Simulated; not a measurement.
# CsY6: from a guess to a relaxed structure

The task: take a trial cell of CsY6 to zero force and stress.

Computed with an electronic-structure code (DFT PBE, scalar-relativistic, plane waves, PAW, unless a step's input says otherwise).

## (1) The system as given

Symmetry: Pm-3m, No. 221, cubic system. Conventional cell: a = 5.826 Å, b = 5.826 Å, c = 5.826 Å, α = 90.00°, β = 90.00°, γ = 90.00°. Cs (site symmetry m-3m) is surrounded by 24 Y at 4.28 Å. Y (site symmetry 4mm) is surrounded by 5 Y at 2.33 to 2.47 Å.

Coordinates:

```
CELL_PARAMETERS angstrom
5.82605 0.00000 0.00000
0.00000 5.82605 0.00000
0.00000 0.00000 5.82605
ATOMIC_POSITIONS crystal
Cs 0.00000 0.00000 0.00000
Y 0.50000 0.50000 0.20000
Y 0.50000 0.50000 0.80000
Y 0.20000 0.50000 0.50000
Y 0.80000 0.50000 0.50000
Y 0.50000 0.20000 0.50000
Y 0.50000 0.80000 0.50000
```

Recipe of the guess: species swapped into a database cell of CaB6 (Pm-3m, No. 221), with Cs on the Ca sites and Y on the B sites. Its size is a rough estimate.

## (2) A first look at the guess

input.yaml reads:

```yaml
crystal:
  lattice:
    - [5.82604929, 0.0, 0.0]
    - [0.0, 5.82604929, 0.0]
    - [0.0, 0.0, 5.82604929]
  atoms:
    - { symbol: Cs, position: [0.0, 0.0, 0.0] }
    - { symbol: "Y", position: [0.5, 0.5, 0.2] }
    - { symbol: "Y", position: [0.5, 0.5, 0.8] }
    - { symbol: "Y", position: [0.2, 0.5, 0.5] }
    - { symbol: "Y", position: [0.8, 0.5, 0.5] }
    - { symbol: "Y", position: [0.5, 0.2, 0.5] }
    - { symbol: "Y", position: [0.5, 0.8, 0.5] }
basis:
  ecutwfc: 420
kpoints:
  mp_grid: { grid: [4, 4, 4] }
hamiltonian:
  xc: pbe
scf:
  occupations: { method: gaussian, width: 0.1 }
  lower_state_search: "off"
output:
  forces: true
  stress: true
  eigenvalues: true
```

Run with:

```bash
dft run input.yaml --threads 1 --pin off --max-ram 2048MiB --backend cpu --events-out ev --progress --plain --runs-dir out
```

Output (excerpt; [...] marks lines left out):

```text
Warning: RAYON_NUM_THREADS=1 ignored (pool sized by the plan → 1); use --threads N
[...]
Pseudopotentials: kind: paw
Pseudopotential: Cs, paw, valence charge 9, recommended cutoff 420 eV (normal), Cs.paw
Pseudopotential: Y, paw, valence charge 11, recommended cutoff 420 eV (normal), Y.paw
Functional definition: PBE
[...]
Crystal: 7 atoms, lattice volume = 197.753 Å³
Basis set: ecut = 420 eV, 3887 PW (Γ), exchange–correlation on 80×80×80 points (8 copies of the dense FFT grid, shifted against one another)
Bands: 45, of which v1, the nominal top of the filled ones, is band 38 counted from 1 (37 counted from 0)
Symmetry: 48 space group operations
Space group: Pm-3m (ITA 221), of the structure as read, at distance tolerance 5.8e-5 Å
[...]
Free energy (F): -28737.660845 eV
[...]
E sigma→0 (E₀):  -28737.640211 eV
Entropy (-TS):   -0.041269 eV (-5.896 meV/atom)
Fermi energy:    10.949777 eV
[...]
--- Forces (eV/Å), atoms counted from 1 ---
  atom   1  Cs    -0.00000000    -0.00000000     0.00000000
  atom   2  Y     -0.00000000     0.00000000    -4.77073903
  atom   3  Y     -0.00000000     0.00000000     4.77073903
  atom   4  Y     -4.77073903    -0.00000000     0.00000000
  atom   5  Y      4.77073903     0.00000000     0.00000000
  atom   6  Y      0.00000000    -4.77073903     0.00000000
  atom   7  Y     -0.00000000     4.77073903     0.00000000
[...]
--- Stress (GPa, compression-positive) ---
       34.765749      -0.000000       0.000000
       -0.000000      34.765749       0.000000
        0.000000       0.000000      34.765749
  P = ⅓ Tr σ = 34.7657 GPa (347.657 kbar)
--- Band table (eV; the first three rows and the last of 10) ---
[...]
```

Run time: 6 s. Hardware: 1 thread of Arm Neoverse V1, shared host; peak memory 0.43 GiB.

Read-out: pressure 34.8 GPa, largest force 4.77 eV/Å, gap on this mesh none (metal). A guess like this is first relaxed loosely on the coarse mesh.

[end of part 1 of 3]
